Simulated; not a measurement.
# TiH2: a trial structure relaxed, part 2 of 4

Aim: relax TiH2 from this start, quartz type (P3_221, No. 154), and see where it ends.

DFT PBE, scalar-relativistic, plane waves, PAW. The steps go on from the part before.

## (3) Coarse relaxation

The input, input.yaml:

```yaml
crystal:
  lattice:
    - [4.2260817963, 0.0, 0.0]
    - [-2.1130408981, 3.659894194, 0.0]
    - [0.0, 0.0, 4.6489349415]
  atoms:
    - { symbol: Ti, position: [0.4687, 0.0, 0.6666666667] }
    - { symbol: Ti, position: [0.0, 0.4687, 0.3333333333] }
    - { symbol: Ti, position: [0.5313, 0.5313, 0.0] }
    - { symbol: H, position: [0.4169, 0.2659, 0.1196] }
    - { symbol: H, position: [0.7341, 0.151, 0.7862666667] }
    - { symbol: H, position: [0.849, 0.5831, 0.4529333333] }
    - { symbol: H, position: [0.2659, 0.4169, 0.8804] }
    - { symbol: H, position: [0.151, 0.7341, 0.2137333333] }
    - { symbol: H, position: [0.5831, 0.849, 0.5470666667] }
basis:
  ecutwfc: 420
kpoints:
  mp_grid: { grid: [6, 6, 4] }
hamiltonian:
  xc: pbe
scf:
  occupations: { method: gaussian, width: 0.1 }
  lower_state_search: "off"
output:
  forces: true
  stress: true
  eigenvalues: true
relax:
  adjacent_minimum: "off"
  f_tol: 0.04
  max_steps: 70
  cell: { stress_tol: 0.4 }
```

The run is started by

```bash
dft run input.yaml --threads 1 --pin off --max-ram 2560MiB --backend cpu --events-out ev --progress --plain --runs-dir out
```

Log:

```text
Warning: RAYON_NUM_THREADS=1 ignored (pool sized by the plan → 1); use --threads N
Engine: dft, x86_64-unknown-linux-gnu
Pseudopotentials: kind: paw
Pseudopotential: Ti, paw, valence charge 12, recommended cutoff 420 eV (normal), Ti.paw
Pseudopotential: H, paw, valence charge 1, recommended cutoff 420 eV (normal), H.paw
Functional definition: PBE
  parameter kappa = 0.804
  parameter beta = 0.06672455060314922
  exchange = pbe_x(kappa = kappa, mu = beta*pi^2/3)
  correlation = pbe_c(beta = beta)
Crystal: 9 atoms, lattice volume = 71.905 Å³
Basis set: ecut = 420 eV, 1413 PW (Γ), exchange–correlation on 60×60×64 points (8 copies of the dense FFT grid, shifted against one another)
Bands: 30, of which v1, the nominal top of the filled ones, is band 21 counted from 1 (20 counted from 0)
Symmetry: 6 space group operations
Space group: P3221 (ITA 154), of the structure as read, at distance tolerance 4.2e-5 Å
k-points: 24 of 144 (time reversal used)
Non-local potential: Ti, projectors of the file, l = 0: 3, l = 1: 2, l = 2: 3, l = 3: 1
Non-local potential: H, projectors of the file, l = 0: 2, l = 1: 1
PAW form: soft (Blöchl's): semilocal exchange-correlation on the pseudo side does not see the compensation charge
PAW one-centre angular grid: Ti, 590 points (default); XC on 64 Gauss nodes
PAW one-centre angular grid: H, 110 points (default); XC on 64 Gauss nodes
Initial density: superposition of atomic densities (neutral atoms: chi_scale 0, normalization atom), corrected by the library's trained network
Initial wavefunctions: pseudopotential atomic-orbital guess
Functional: x = pbe(κ = 0.804, μ = 0.2195149727645171), c = pbe(β = 0.06672455060314922)
SCF iter   1: F=—  HF=-7562.638668 eV  |F-HF|=—  |Δ(HF+E_count)|=         —  Δρ=3.21e-2  dr2=4.28e-1  ethr=1.77e-3  ⟨swp⟩=6.0  Hψ=2770  notcnv=0
preconditioner: auto → Kerker (q_TF=auto, 2.494 Å⁻¹)  [metal: Δε(μ)=0.036 eV  Ē_g=4.937 eV  σ=0.100 eV  W_gap=0.20  n_scr=20 (ndim 8)  ℏωp=18.6 eV  f_vac=0.000  D(μ)=7.58/eV (n_scr^D=84)]
SCF iter   2: F=—  HF=-7562.607929 eV  |F-HF|=—  |Δ(HF+E_count)|=   3.07e-2  Δρ=1.81e-2  dr2=1.46e-1  ethr=1.02e-3  ⟨swp⟩=2.0  Hψ=1053  notcnv=0  defer=56
SCF iter   3: F=—  HF=-7562.608787 eV  |F-HF|=—  |Δ(HF+E_count)|=   8.58e-4  Δρ=2.95e-3  dr2=7.76e-3  ethr=3.48e-4  ⟨swp⟩=2.0  Hψ=1026  notcnv=0  defer=56
SCF iter   4: F=—  HF=-7562.609265 eV  |F-HF|=—  |Δ(HF+E_count)|=   4.78e-4  Δρ=9.49e-4  dr2=6.45e-4  ethr=1.85e-5  ⟨swp⟩=2.0  Hψ=838  notcnv=0  defer=56
SCF iter   5: F=—  HF=-7562.609407 eV  |F-HF|=—  |Δ(HF+E_count)|=   1.42e-4  Δρ=2.71e-4  dr2=5.77e-5  ethr=1.54e-6  ⟨swp⟩=3.0  Hψ=1115  notcnv=0  defer=56
SCF iter   6: F=—  HF=-7562.609433 eV  |F-HF|=—  |Δ(HF+E_count)|=   2.60e-5  Δρ=8.40e-5  dr2=5.70e-6  ethr=1.37e-7  ⟨swp⟩=2.0  Hψ=877  notcnv=0  defer=56
SCF iter   7: F=—  HF=-7562.609434 eV  |F-HF|=—  |Δ(HF+E_count)|=   8.39e-7  Δρ=2.71e-5  dr2=5.64e-7  ethr=1.36e-8  ⟨swp⟩=2.4  Hψ=984  notcnv=0  defer=56
SCF iter   8: F=-7562.609434 eV  HF=-7562.609434 eV  |F-HF|=1.74e-8  |Δ(HF+E_count)|=   7.04e-9  Δρ=8.68e-6  dr2=5.64e-8  ethr=2.38e-10  ⟨swp⟩=8.7  Hψ=3048  notcnv=0
SCF 1 converged in 8 iterations: F = -7562.609434 eV  dr2 = 5.64e-8
relax step   1: F+E_penalty+E_count = -7562.60943393 eV  Δ(F+E_penalty+E_count) = +0.000e0 eV  max|allowed force component| = 2.781e1 eV/Å  Δτ_max = 0.0000 Å  P = +95.215 GPa  Ω = 71.905 Å³  (8 SCF iters, dr2 threshold 1.00e-7 eV, accepted)
Crystal: 9 atoms, lattice volume = 71.569 Å³
Initial density: handed on by an earlier stage of this run
Initial wavefunctions: those handed on with the density
SCF iter   1: F=—  HF=-7581.344021 eV  |F-HF|=—  |Δ(HF+E_count)|=         —  Δρ=7.55e-2  dr2=2.26e0  ethr=3.10e-3  ⟨swp⟩=6.2  Hψ=3008  notcnv=0
preconditioner: auto → Kerker (q_TF=auto, 2.496 Å⁻¹)  [metal: Δε(μ)=0.013 eV  Ē_g=5.324 eV  σ=0.100 eV  W_gap=0.08  n_scr=20 (ndim 8)  ℏωp=18.6 eV  f_vac=0.000  D(μ)=7.02/eV (n_scr^D=84)]
SCF iter   2: F=—  HF=-7581.166497 eV  |F-HF|=—  |Δ(HF+E_count)|=   1.78e-1  Δρ=3.93e-2  dr2=5.51e-1  ethr=3.10e-3  ⟨swp⟩=2.6  Hψ=1247  notcnv=0  defer=45
SCF iter   3: F=—  HF=-7581.135629 eV  |F-HF|=—  |Δ(HF+E_count)|=   3.09e-2  Δρ=5.43e-3  dr2=1.05e-2  ethr=1.31e-3  ⟨swp⟩=2.0  Hψ=1024  notcnv=0  defer=45
SCF iter   4: F=—  HF=-7581.137589 eV  |F-HF|=—  |Δ(HF+E_count)|=   1.96e-3  Δρ=1.06e-3  dr2=6.07e-4  ethr=2.50e-5  ⟨swp⟩=2.5  Hψ=1113  notcnv=0  defer=45
SCF iter   5: F=—  HF=-7581.137702 eV  |F-HF|=—  |Δ(HF+E_count)|=   1.13e-4  Δρ=1.76e-4  dr2=2.18e-5  ethr=1.44e-6  ⟨swp⟩=2.0  Hψ=929  notcnv=0  defer=45
SCF iter   6: F=—  HF=-7581.137704 eV  |F-HF|=—  |Δ(HF+E_count)|=   2.40e-6  Δρ=4.19e-5  dr2=1.79e-6  ethr=5.19e-8  ⟨swp⟩=2.7  Hψ=1126  notcnv=0  defer=45
SCF iter   7: F=-7581.137704 eV  HF=-7581.137704 eV  |F-HF|=6.65e-8  |Δ(HF+E_count)|=   4.34e-8  Δρ=1.45e-5  dr2=2.33e-7  ethr=2.14e-9  ⟨swp⟩=9.0  Hψ=3124  notcnv=0
SCF 2 converged in 7 iterations: F = -7581.137704 eV  dr2 = 2.33e-7
relax step   2: F+E_penalty+E_count = -7581.13770386 eV  Δ(F+E_penalty+E_count) = -1.853e1 eV  max|allowed force component| = 1.502e1 eV/Å  Δτ_max = 0.1902 Å  P = +50.791 GPa  Ω = 71.569 Å³  energy of the carried Pulay correction = +7.058e-4 eV  (7 SCF iters, dr2 threshold 9.00e-7 eV, accepted)
Crystal: 9 atoms, lattice volume = 73.903 Å³
Basis set: ecut = 420 eV, 1461 PW (Γ), exchange–correlation on 60×60×64 points (8 copies of the dense FFT grid, shifted against one another)
iter 1 solved again at ethr=3.00e-3 eV; its pass at ethr=3.10e-3 eV (dr2=1.26e0 eV) is discarded
SCF iter   1: F=—  HF=-7590.841450 eV  |F-HF|=—  |Δ(HF+E_count)|=         —  Δρ=5.58e-2  dr2=1.26e0  ethr=3.00e-3  ⟨swp⟩=1.0  Hψ=4375  notcnv=0
preconditioner: auto → Kerker (q_TF=auto, 2.483 Å⁻¹)  [metal: Δε(μ)=0.024 eV  Ē_g=5.244 eV  σ=0.100 eV  W_gap=0.13  n_scr=20 (ndim 8)  ℏωp=18.3 eV  f_vac=0.000  D(μ)=4.64/eV (n_scr^D=58)]
SCF iter   2: F=—  HF=-7590.656008 eV  |F-HF|=—  |Δ(HF+E_count)|=   1.85e-1  Δρ=3.03e-2  dr2=3.88e-1  ethr=2.99e-3  ⟨swp⟩=2.1  Hψ=922  notcnv=0
SCF iter   3: F=—  HF=-7590.590488 eV  |F-HF|=—  |Δ(HF+E_count)|=   6.55e-2  Δρ=3.84e-3  dr2=9.21e-3  ethr=9.24e-4  ⟨swp⟩=2.7  Hψ=1139  notcnv=0  defer=1
SCF iter   4: F=—  HF=-7590.590431 eV  |F-HF|=—  |Δ(HF+E_count)|=   5.66e-5  Δρ=1.01e-3  dr2=6.16e-4  ethr=2.19e-5  ⟨swp⟩=2.6  Hψ=1244  notcnv=0  defer=1
SCF iter   5: F=—  HF=-7590.590514 eV  |F-HF|=—  |Δ(HF+E_count)|=   8.30e-5  Δρ=3.13e-4  dr2=6.23e-5  ethr=1.47e-6  ⟨swp⟩=2.0  Hψ=915  notcnv=0  defer=1
SCF iter   6: F=—  HF=-7590.590513 eV  |F-HF|=—  |Δ(HF+E_count)|=   1.49e-6  Δρ=7.18e-5  dr2=3.36e-6  ethr=1.48e-7  ⟨swp⟩=3.0  Hψ=1296  notcnv=0  defer=1
SCF iter   7: F=-7590.590514 eV  HF=-7590.590514 eV  |F-HF|=7.77e-8  |Δ(HF+E_count)|=   8.29e-7  Δρ=2.16e-5  dr2=3.00e-7  ethr=2.14e-9  ⟨swp⟩=6.0  Hψ=3185  notcnv=0
SCF 3 converged in 7 iterations: F = -7590.590514 eV  dr2 = 3.00e-7
relax step   3: F+E_penalty+E_count = -7590.59051364 eV  Δ(F+E_penalty+E_count) = -9.453e0 eV  max|allowed force component| = 5.476e0 eV/Å  Δτ_max = 0.1953 Å  P = +12.387 GPa  Ω = 73.903 Å³  energy of the carried Pulay correction = -4.124e-3 eV  (7 SCF iters, dr2 threshold 9.00e-7 eV, accepted)
[... from here on, the SCF cycles and remarks between the steps are left out ...]
relax step   4: F+E_penalty+E_count = -7593.04998136 eV  Δ(F+E_penalty+E_count) = -2.459e0 eV  max|allowed force component| = 1.797e0 eV/Å  Δτ_max = 0.1074 Å  P = +0.048 GPa  Ω = 72.855 Å³  energy of the carried Pulay correction = -1.974e-3 eV  (7 SCF iters, dr2 threshold 9.00e-7 eV, accepted)
relax step   5: F+E_penalty+E_count = -7594.06985293 eV  Δ(F+E_penalty+E_count) = -1.020e0 eV  max|allowed force component| = 4.569e-1 eV/Å  Δτ_max = 0.0500 Å  P = -3.356 GPa  Ω = 70.637 Å³  energy of the carried Pulay correction = +2.678e-3 eV  (6 SCF iters, dr2 threshold 9.00e-7 eV, accepted)
relax step   6: F+E_penalty+E_count = -7594.91477215 eV  Δ(F+E_penalty+E_count) = -8.449e-1 eV  max|allowed force component| = 5.609e-1 eV/Å  Δτ_max = 0.0824 Å  P = -3.266 GPa  Ω = 67.955 Å³  energy of the carried Pulay correction = +8.500e-3 eV  (6 SCF iters, dr2 threshold 9.00e-7 eV, accepted)
relax step   7: F+E_penalty+E_count = -7595.56867068 eV  Δ(F+E_penalty+E_count) = -6.539e-1 eV  max|allowed force component| = 5.583e-1 eV/Å  Δτ_max = 0.0836 Å  P = -0.045 GPa  Ω = 65.137 Å³  energy of the carried Pulay correction = +1.487e-2 eV  (6 SCF iters, dr2 threshold 9.00e-7 eV, accepted)
relax step   8: F+E_penalty+E_count = -7596.09897863 eV  Δ(F+E_penalty+E_count) = -5.303e-1 eV  max|allowed force component| = 4.879e-1 eV/Å  Δτ_max = 0.2000 Å  P = -2.775 GPa  Ω = 65.610 Å³  energy of the carried Pulay correction = +1.378e-2 eV  (6 SCF iters, dr2 threshold 9.00e-7 eV, accepted)
relax step   9: F+E_penalty+E_count = -7596.20669123 eV  Δ(F+E_penalty+E_count) = -1.077e-1 eV  max|allowed force component| = 5.190e-1 eV/Å  Δτ_max = 0.1711 Å  P = +4.952 GPa  Ω = 62.217 Å³  energy of the carried Pulay correction = +2.174e-2 eV  (6 SCF iters, dr2 threshold 9.00e-7 eV, accepted)
relax step  10: F+E_penalty+E_count = -7596.36626288 eV  Δ(F+E_penalty+E_count) = -1.596e-1 eV  max|allowed force component| = 3.149e-1 eV/Å  Δτ_max = 0.0618 Å  P = -3.035 GPa  Ω = 64.909 Å³  energy of the carried Pulay correction = +1.539e-2 eV  (6 SCF iters, dr2 threshold 9.00e-7 eV, accepted)
relax step  11: F+E_penalty+E_count = -7596.45100315 eV  Δ(F+E_penalty+E_count) = -8.474e-2 eV  max|allowed force component| = 1.197e-1 eV/Å  Δτ_max = 0.0692 Å  P = +0.843 GPa  Ω = 62.796 Å³  energy of the carried Pulay correction = +2.036e-2 eV  (6 SCF iters, dr2 threshold 9.00e-7 eV, accepted)
relax step  12: F+E_penalty+E_count = -7596.46855974 eV  Δ(F+E_penalty+E_count) = -1.756e-2 eV  max|allowed force component| = 8.074e-2 eV/Å  Δτ_max = 0.0587 Å  P = +0.183 GPa  Ω = 63.117 Å³  energy of the carried Pulay correction = +1.959e-2 eV  (6 SCF iters, dr2 threshold 9.00e-7 eV, accepted)
relax step  13: F+E_penalty+E_count = -7596.47606233 eV  Δ(F+E_penalty+E_count) = -7.503e-3 eV  max|allowed force component| = 2.372e-2 eV/Å  Δτ_max = 0.0125 Å  P = +0.115 GPa  Ω = 63.105 Å³  energy of the carried Pulay correction = +1.962e-2 eV  (6 SCF iters, dr2 threshold 9.00e-7 eV, accepted)
relax step  14: F+E_penalty+E_count = -7596.50221771 eV  Δ(F+E_penalty+E_count) = -2.616e-2 eV  max|allowed force component| = 2.598e-2 eV/Å  Δτ_max = 0.0000 Å  P = +0.520 GPa  Ω = 63.105 Å³  stress off target by 7.82e-1 GPa  SCF on the basis re-selected at this cell (its energy is not comparable with the rows above)  (6 SCF iters)
relax step  15: F+E_penalty+E_count = -7596.50386446 eV  Δ(F+E_penalty+E_count) = -1.647e-3 eV  max|allowed force component| = 9.037e-3 eV/Å  Δτ_max = 0.0079 Å  P = +0.070 GPa  Ω = 63.363 Å³  energy of the carried Pulay correction = -3.307e-4 eV  (6 SCF iters, dr2 threshold 9.00e-7 eV, accepted)
iter 1 solved again at ethr=7.66e-9 eV; its pass at ethr=3.10e-3 eV (dr2=3.22e-6 eV) is discarded
SCF iter   1: F=—  HF=-7596.504286 eV  |F-HF|=—  |Δ(HF+E_count)|=         —  Δρ=1.75e-4  dr2=4.59e-7  ethr=7.66e-9  ⟨swp⟩=3.1  Hψ=4389  notcnv=0
preconditioner: auto → Kerker (q_TF=auto, 2.548 Å⁻¹)  [metal: Δε(μ)=0.035 eV  Ē_g=6.038 eV  σ=0.100 eV  W_gap=0.20  n_scr=20 (ndim 8)  ℏωp=19.8 eV  f_vac=0.000  D(μ)=3.35/eV (n_scr^D=32)]
SCF iter   2: F=—  HF=-7596.504286 eV  |F-HF|=—  |Δ(HF+E_count)|=   4.81e-7  Δρ=8.92e-5  dr2=1.19e-7  ethr=1.09e-9  ⟨swp⟩=1.0  Hψ=720  notcnv=0
iter 3 did not close the SCF: its close was put off for the readings that it lacked (scf_convergence_deferred on its scf_iter line)
SCF iter   3: F=-7596.504302 eV  HF=-7596.504302 eV  |F-HF|=2.13e-10  |Δ(HF+E_count)|=   1.67e-5  Δρ=9.09e-7  dr2=1.52e-10  ethr=2.84e-10  ⟨swp⟩=2.0  Hψ=853  notcnv=0
iter 4 did not close the SCF: its close was put off for the readings that it lacked (scf_convergence_deferred on its scf_iter line)
SCF iter   4: F=-7596.504302 eV  HF=-7596.504302 eV  |F-HF|=8.91e-11  |Δ(HF+E_count)|=  1.32e-10  Δρ=3.59e-7  dr2=2.73e-11  ethr=1.00e-12  ⟨swp⟩=2.9  Hψ=1151  notcnv=0
iter 5 did not close the SCF: its close was put off for the readings that it lacked (scf_convergence_deferred on its scf_iter line)
SCF iter   5: F=-7596.504302 eV  HF=-7596.504302 eV  |F-HF|=4.55e-12  |Δ(HF+E_count)|=  8.73e-11  Δρ=9.82e-8  dr2=3.33e-12  ethr=1.00e-12  ⟨swp⟩=1.0  Hψ=720  notcnv=0
iter 6 did not close the SCF: its close was put off for the readings that it lacked (scf_convergence_deferred on its scf_iter line)
SCF iter   6: F=-7596.504302 eV  HF=-7596.504302 eV  |F-HF|=1.82e-12  |Δ(HF+E_count)|=  5.46e-12  Δρ=1.73e-8  dr2=1.37e-13  ethr=1.00e-12  ⟨swp⟩=1.0  Hψ=720  notcnv=0
SCF iter   7: F=-7596.504302 eV  HF=-7596.504302 eV  |F-HF|=0.00e0  |Δ(HF+E_count)|=  9.09e-13  Δρ=2.82e-9  dr2=4.55e-15  ethr=1.00e-12  ⟨swp⟩=1.0  Hψ=1536  notcnv=0
SCF 16 converged in 7 iterations: F = -7596.504302 eV  dr2 = 4.55e-15
relax step  16: F+E_penalty+E_count = -7596.50430233 eV  Δ(F+E_penalty+E_count) = -4.379e-4 eV  max|allowed force component| = 9.032e-3 eV/Å  Δτ_max = 0.0000 Å  P = +0.074 GPa  Ω = 63.363 Å³  stress off target by 1.38e-1 GPa  SCF on the basis re-selected at this cell (its energy is not comparable with the rows above)  (7 SCF iters)
basis re-selected at this cell: Δ(F+E_penalty+E_count) = -4.379e-4 eV, ΔP = +0.004 GPa vs the last step (what re-selecting the basis moved, of the pressure what is left beyond the Pulay correction that the steps carried, after the strain that the cell walked since its last selection, with what the two solves' SCF thresholds leave and, on support functions, any second-order correction that the steps lacked; it is no measure of the basis error at this ecutwfc). This SCF's stress stands 1.38e-1 GPa from its target on what of the cell is left free (relax.cell.stress_tol is 4.00e-1 GPa) and its largest allowed force component is 9.03e-3 eV/Å (relax.f_tol is 4.00e-2 eV/Å): within both
SCF converged after 7 iterations
Free energy (F): -7596.504302 eV
Harris-Foulkes:  -7596.504302 eV  (|F-HF|=0.00e0)
Internal energy: -7596.487575 eV  (E = F + TS)
E sigma→0 (E₀):  -7596.495938 eV
Entropy (-TS):   -0.016728 eV (-1.859 meV/atom)
Fermi energy:    12.448395 eV
--- Per-component energies (eV) ---
  E_band       = -495.404828
  E_kinetic    = 908.682891
  E_local      = -2576.377261  (includes V_loc(G=0)·N_el)
  E_nonlocal   = 33.073801
  E_hartree    = 1049.843492
  E_xc         = -351.328528
  E_vxc        = -442.584846  (∫ρ·V_xc dr)
  E_paw        = -3146.834670  (= ΣΔE_a)
  E_vpaw       = -517.879545  (= ΣTr[D̂ρ^β])
  E_aug_tail   = -0.006853  (compensation charges beyond the density's cutoff)
  E_ewald      = -3513.540447
  E_smearing   = -0.016728  (= −TS)
  E_closure    = 0.000000  (closes the sum)
  Σ components = -7596.504302   (vs F -7596.504302, Δ=0.00e0)
--- Forces (eV/Å), atoms counted from 1 ---
  atom   1  Ti    -0.00309461     0.00000000    -0.00000000
  atom   2  Ti     0.00154731    -0.00268001     0.00000000
  atom   3  Ti     0.00154731     0.00268001    -0.00000000
  atom   4  H      0.00079588    -0.00800163    -0.00903227
  atom   5  H      0.00653167     0.00469006    -0.00903227
  atom   6  H     -0.00732755     0.00331156    -0.00903227
  atom   7  H     -0.00732755    -0.00331156     0.00903227
  atom   8  H      0.00079588     0.00800163     0.00903227
  atom   9  H      0.00653167    -0.00469006     0.00903227
  max |Σ_I F_I| component: 2.17e-17 eV/Å
--- Stress (GPa, compression-positive) ---
        0.041389      -0.000000      -0.000000
       -0.000000       0.041389       0.000000
       -0.000000       0.000000       0.137731
  P = ⅓ Tr σ = 0.0735 GPa (0.735 kbar)
--- Band table (eV; the first three rows and the last of 24) ---
  k-point 0: bands = ["-44.5937", "-44.4992", "-44.4992", "-20.9492", "-20.9492", "-20.9254", "-20.8998", "-20.8548", "-20.8548", "-20.7670", "-20.5938", "-20.5938", "1.5700", "5.9620", "5.9620", "8.1417", "8.1417", "8.4791", "11.1360", "12.1403", "12.1403", "12.8775", "13.6832", "13.7607", "13.7607", "13.8155", "13.9495", "13.9495", "16.3851", "16.3851"]
  k-point 1: bands = ["-44.5760", "-44.5166", "-44.4801", "-20.9892", "-20.9544", "-20.9297", "-20.9088", "-20.8833", "-20.8535", "-20.8084", "-20.6271", "-20.6232", "2.5145", "5.5480", "6.6024", "7.4903", "7.5226", "8.7888", "10.9369", "11.7120", "11.7413", "13.5458", "13.8651", "13.9707", "14.2301", "14.3228", "14.3291", "14.5070", "16.4336", "16.4518"]
  k-point 2: bands = ["-44.5416", "-44.5416", "-44.4700", "-21.0251", "-21.0251", "-20.9670", "-20.9380", "-20.9380", "-20.7587", "-20.7076", "-20.7076", "-20.6969", "4.6221", "4.6221", "6.6432", "6.6432", "6.9326", "8.6680", "10.9974", "10.9974", "13.3518", "14.1259", "14.3404", "14.3404", "14.4645", "14.6122", "15.0103", "15.0103", "15.3682", "15.3682"]
  k-point 23: bands = ["-44.5195", "-44.5195", "-44.5141", "-21.0989", "-21.0989", "-21.0672", "-20.8435", "-20.7959", "-20.7959", "-20.6999", "-20.6999", "-20.6684", "5.4901", "5.6699", "5.6699", "6.7008", "7.4212", "7.4212", "11.6473", "11.6473", "11.8472", "12.9031", "12.9031", "13.2081", "14.6485", "14.6485", "14.8190", "14.8951", "14.9737", "14.9737"]
--- Relaxed structure (14 steps of the walk, 14 accepted, 2 SCFs on fresh bases) ---
  F+E_penalty+E_count = -7596.50430233 eV   max|allowed force component| = 9.032e-3 eV/Å   (the final SCF, on the basis selected at the relaxed cell)
  cell:  # Å, volume = 63.3633 Å³
    - [4.753721358236577, -3.2471814860132896e-11, -1.3974279566782867e-17]
    - [-2.3768606790901674, 4.116843458761777, 2.794855913323504e-17]
    - [-1.5372517544977167e-17, 2.662598142814441e-17, 3.237720867154959]
  atoms:
    - { symbol: Ti, position: [0.3285509139370637, 4.490861667435172e-18, 0.6666666666666665] }
    - { symbol: Ti, position: [1.7005162520237297e-29, 0.3285509139370637, 0.33333333333333326] }
    - { symbol: Ti, position: [0.6714490860629362, 0.671449086062936, -1.0203018401799192e-18] }
    - { symbol: H, position: [0.37972423029853186, 0.24400477272825005, 0.19650841368435604] }
    - { symbol: H, position: [0.7559952272717496, 0.1357194575702817, 0.8631750803510227] }
    - { symbol: H, position: [0.8642805424297183, 0.6202757697014681, 0.5298417470176894] }
    - { symbol: H, position: [0.24400477272825005, 0.37972423029853175, 0.8034915863156437] }
    - { symbol: H, position: [0.13571945757028178, 0.7559952272717498, 0.13682491964897722] }
    - { symbol: H, position: [0.620275769701468, 0.8642805424297179, 0.4701582529823103] }
```

It took 41 s on 1 thread of Intel Xeon 6975P-C (Granite Rapids), shared host; peak memory 0.39 GiB.

Relaxation path:

| step | E - E(step 1) (eV/cell) | largest force component (eV/Å) | pressure (GPa) | volume (Å³) |
| --- | --- | --- | --- | --- |
| 1 | 0.0000 | 27.8086 | 95.21 | 71.91 |
| 2 | -18.5283 | 15.0175 | 50.79 | 71.57 |
| 3 | -27.9811 | 5.4760 | 12.39 | 73.90 |
| 4 | -30.4405 | 1.7970 | 0.05 | 72.85 |
| 5 | -31.4604 | 0.4569 | -3.36 | 70.64 |
| 6 | -32.3053 | 0.5609 | -3.27 | 67.96 |
| 7 | -32.9592 | 0.5583 | -0.05 | 65.14 |
| 8 | -33.4895 | 0.4879 | -2.78 | 65.61 |
| 9 | -33.5973 | 0.5190 | 4.95 | 62.22 |
| 10 | -33.7568 | 0.3149 | -3.04 | 64.91 |
| 11 | -33.8416 | 0.1197 | 0.84 | 62.80 |
| 12 | -33.8591 | 0.0807 | 0.18 | 63.12 |
| 13 | -33.8666 | 0.0237 | 0.12 | 63.11 |
| 14 | -33.8928 | 0.0260 | 0.52 | 63.11 |
| 15 | -33.8944 | 0.0090 | 0.07 | 63.36 |
| 16 | -33.8949 | 0.0090 | 0.07 | 63.36 |

Step 1 is the start. Steps 14, 16 each repeat the geometry before them on a plane-wave basis chosen anew, so the energy can jump there without any move.

|  | before | after | change |
| --- | --- | --- | --- |
| a (Å) | 4.226 | 4.754 | +12.5 % |
| b (Å) | 4.226 | 4.754 | +12.5 % |
| c (Å) | 4.649 | 3.238 | -30.4 % |
| volume (Å³/atom) | 7.99 | 7.04 | -11.9 % |
| shortest distance (Å) | 1.122 | 1.694 | +51.0 % |
| space group (0.01 Å) | P3_221 | P3_221 | same |

The run keeps the 6 symmetry operations of the start, so it could not have lowered the symmetry.

[end of part 2 of 4]
